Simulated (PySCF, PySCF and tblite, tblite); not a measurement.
# C7H9NO: a path driven as rotation about a bond, and NMR exchange, part 2 of 2

PySCF and tblite. Atoms count from 0.

### 9 Shieldings, end: PBE0/pcSseg-1

Job settings and geometry (Å):

```
{"job": {"kind": "nmr", "xc": "PBE0", "basis": "pcSseg-1", "pop": false}, "charge": 0, "multiplicity": 1}
C     -3.072685     0.104295     1.098794
C     -2.132607    -0.434816     0.336374
N     -0.810923    -0.019076     0.248568
C      0.123910    -0.699084    -0.616223
C      1.402198     0.061064    -0.415836
C      2.648310    -0.308227    -1.134033
C      1.189542     1.041940     0.461836
C     -0.213803     1.030401     0.915546
O     -0.747447     1.776790     1.705676
H     -2.870462     0.943685     1.736614
H     -4.070758    -0.294539     1.091719
H     -2.343575    -1.282396    -0.305245
H     -0.206622    -0.665365    -1.661473
H      0.232501    -1.752497    -0.330247
H      3.458093     0.363013    -0.862889
H      2.938471    -1.329529    -0.888627
H      2.493246    -0.258380    -2.211475
H      1.895287     1.765535     0.823399
```

The program printed:

```text
coarse grid: 15336 points
cycle   1  E = -401.3781137266  dE =  1.676e+00  |g| = 8.856e-01  |ddm| = 3.975e+00
cycle   2  E = -400.7686948940  dE =  6.094e-01  |g| = 1.928e+00  |ddm| = 2.818e+00
cycle   3  E = -401.5352004254  dE = -7.665e-01  |g| = 2.118e-01  |ddm| = 2.228e+00
cycle   4  E = -401.5451193571  dE = -9.919e-03  |g| = 7.596e-02  |ddm| = 2.607e-01
cycle   5  E = -401.5463422837  dE = -1.223e-03  |g| = 2.181e-02  |ddm| = 7.017e-02
cycle   6  E = -401.5464481215  dE = -1.058e-04  |g| = 6.463e-03  |ddm| = 2.108e-02
cycle   7  E = -401.5464571560  dE = -9.035e-06  |g| = 2.542e-03  |ddm| = 7.409e-03
final grid: 149008 points
cycle   8  E = -401.6093238611  dE = -2.123e-05  |g| = 1.365e-02  |ddm| = 3.415e-02
cycle   9  E = -401.6092173616  dE =  1.065e-04  |g| = 2.718e-02  |ddm| = 3.212e-02
cycle  10  E = -401.6093611536  dE = -1.438e-04  |g| = 2.615e-03  |ddm| = 2.266e-02
cycle  11  E = -401.6093626835  dE = -1.530e-06  |g| = 3.249e-04  |ddm| = 2.274e-03
cycle  12  E = -401.6093626986  dE = -1.519e-08  |g| = 2.031e-04  |ddm| = 4.194e-04
cycle  13  E = -401.6093627090  dE = -1.040e-08  |g| = 3.103e-05  |ddm| = 2.001e-04
cycle  14  E = -401.6093627093  dE = -2.045e-10  |g| = 1.145e-05  |ddm| = 3.703e-05
converged SCF energy = -401.6093627093

GIAO shielding tensors (ppm)
atom      isotropic    diamagn.    paramagn.     s11        s22        s33       span
  0 C       82.527     253.859    -171.332    -22.819     95.073    175.326    198.145
  1 C       51.355     249.745    -198.390    -58.152     83.362    128.857    187.009
  2 N      107.867     338.259    -230.392    -20.834    165.902    178.534    199.368
  3 C      126.013     248.764    -122.750    103.383    120.356    154.301     50.917
  4 C       25.701     265.416    -239.715    -97.618     20.851    153.870    251.487
  5 C      168.767     243.835     -75.068    153.772    165.340    187.189     33.417
  6 C       51.953     254.642    -202.688    -41.571     73.239    124.192    165.763
  7 C       13.772     247.726    -233.954    -74.666     54.760     61.221    135.887
  8 O      -88.693     400.910    -489.603   -398.340   -202.038    334.298    732.638
  9 H       24.940      32.170      -7.230     20.609     24.657     29.553      8.944
 10 H       26.849      27.705      -0.855     24.808     25.757     29.983      5.176
 11 H       25.457      30.693      -5.236     21.372     25.661     29.338      7.966
 12 H       27.783      31.985      -4.202     23.596     27.852     31.899      8.302
 13 H       27.767      31.970      -4.203     23.581     27.824     31.897      8.316
 14 H       29.278      27.668       1.609     24.909     28.032     34.892      9.983
 15 H       29.692      27.517       2.175     25.484     27.896     35.697     10.213
 16 H       29.702      27.543       2.158     25.473     27.951     35.682     10.209
 17 H       25.685      33.601      -7.916     24.097     24.300     28.659      4.562
```

Run time: 27 s. Hardware: 1 thread of INTEL XEON PLATINUM 8581C at 2.10GHz, shared host; peak memory 0.89 GiB.

Key values: HOMO -6.34 eV, LUMO -0.96 eV; dipole 5.22 D.

### 10 Barriers, rates and exchange

Job settings and geometry (Å):

```
{"job": {"smiles": "C=CN1CC(C)=CC1=O", "charge": 0, "mult": 1, "motion": "rotation", "what": "enamine", "atoms": [1, 2], "drives": [{"terms": [["t", [0, 1, 2, 3], 0.25], ["t", [0, 1, 2, 7], 0.25], ["t", [11, 1, 2, 3], 0.25], ["t", [11, 1, 2, 7], 0.25]], "by": 180, "n": 12}], "flip": [1, 2], "study": "path", "level": {"kind": "nmr", "xc": "PBE0", "basis": "pcSseg-1"}, "fields": [400, 500, 800], "first": 2, "seed": 748, "kind": "path"}, "charge": 0, "multiplicity": 1}
C     -2.794962    -0.940977     0.646755
C     -2.161943     0.224041     0.634921
N     -0.840178     0.417797     0.293557
C      0.066553    -0.627230    -0.108359
C      1.348642     0.113607    -0.361613
C      2.577251    -0.591832    -0.805102
C      1.160980     1.413251    -0.124944
C     -0.227998     1.656333     0.298303
O     -0.767812     2.697556     0.597488
H     -2.317837    -1.868592     0.383084
H     -3.829759    -0.995143     0.927501
H     -2.650992     1.150876     0.901902
H     -0.292296    -1.136384    -1.010395
H      0.181371    -1.377042     0.682972
H      3.395221     0.110829    -0.935454
H      2.868712    -1.341914    -0.070455
H      2.398598    -1.106253    -1.748910
H      1.877691     2.207394    -0.212909
```

The program printed:

```text
stationary points (kcal/mol above the start)
  n  kind          group   xTB      DFT    lowest mode
  0  minimum      Cs       0.00     0.00      95.9
  1  saddle       C1       8.66    10.24    -136.0
  2  minimum      Cs       2.35     3.48      73.3

GFN2-xTB energies: T/K, barrier G, reaction G (kcal/mol), k forward, k back (1/s)
 150.00     8.07     2.22       10.9   1.87e+04
 200.00     8.12     2.22   1.11e+04   2.95e+06
 250.00     8.20     2.23    7.1e+05   6.26e+07
 298.15     8.29     2.23   1.05e+07   4.54e+08
 350.00     8.40     2.24   8.32e+07    2.1e+09
 400.00     8.52     2.26   3.69e+08   6.31e+09
 500.00     8.80     2.29   2.97e+09   2.98e+10

PBE0/pcSseg-1 + D3(BJ) energies: T/K, barrier G, reaction G (kcal/mol), k forward, k back (1/s)
 150.00     9.65     3.35     0.0543   4.08e+03
 200.00     9.71     3.35        207   9.44e+05
 250.00     9.78     3.35   2.94e+04   2.51e+07
 298.15     9.87     3.36   7.26e+05   2.11e+08
 350.00     9.98     3.37   8.56e+06   1.09e+09
 400.00    10.10     3.39   5.05e+07   3.57e+09
 500.00    10.38     3.42   6.04e+08   1.89e+10
```

Barriers by level (kcal/mol; entropies in cal/(mol K)). Zero-point and thermal terms come from xTB in every row. ΔG‡ leaves symmetry out; the rate counts equivalent paths (a factor of 2); effective ΔG‡, where given, is the barrier that would give that rate by Eyring's equation alone:

```
                 level    ΔE‡  with zero-point   ΔH‡   ΔS‡  ΔG‡ (298 K)  ΔE of reaction  k at 298 K (1/s)  effective ΔG‡
              GFN2-xTB   8.66             8.04  7.76  -1.8         8.29            2.35             1e+07           7.88
PBE0/pcSseg-1 + D3(BJ)  10.24             9.62  9.34  -1.8         9.87            3.47           7.3e+05           9.46
```

Sites that the driver pairs across this motion, and where their lines would merge (no couplings; faster rotations or exchange between molecules can average them sooner):

```
nucleus        sites: shielding (ppm)  proton frequency (MHz)  spread (Hz)  coalescence (K)  lines at 298 K
    13C      C0: 96.1; C0 (end): 82.5                     800         2729        not given               –
    17O    O8: -67.8; O8 (end): -88.7                     800         2263        not given               –
     1H    H9: 27.44; H9 (end): 24.94                     800         2002        not given               –
    13C    C3: 131.6; C3 (end): 126.0                     800         1125        not given               –
     1H  H11: 24.32; H11 (end): 25.46                     800          912        not given               –
    15N     N2: 99.5; N2 (end): 107.9                     800          679        not given               –
    13C      C6: 54.7; C6 (end): 52.0                     800          555        not given               –
    13C      C4: 23.4; C4 (end): 25.7                     800          473        not given               –
```

A dash: the driver gave no coalescence for this row (it judged the minor form too scarce).

Rows that set an atom against itself at the end compare its shielding in the two forms.

Lines of quadrupolar nuclei are broad, so their coalescence could hardly be seen.

### 11 Results

This closing draws on all 2 parts.

| quantity | value |
| --- | --- |
| barrier (PBE0/pcSseg-1 + D3(BJ)) | ΔE‡ 10.2, ΔG‡(298 K) 9.9 kcal/mol |
| barrier (GFN2-xTB) | ΔE‡ 8.7 kcal/mol |
| rate at 298 K | 7.3e+05 s⁻¹ |
| end of the path | 3.5 kcal/mol from the start |

What this shows: The barrier is 10.2 kcal/mol at the DFT level (xTB: 8.7); with thermal terms and the count of paths the DFT value gives a rate of 7.3e+05 s⁻¹ at 298 K. An error of 1.4 kcal/mol changes that rate tenfold.

Hardware for the timed runs behind this: one thread of Intel Xeon Platinum 8581C. The machines were shared with other jobs.
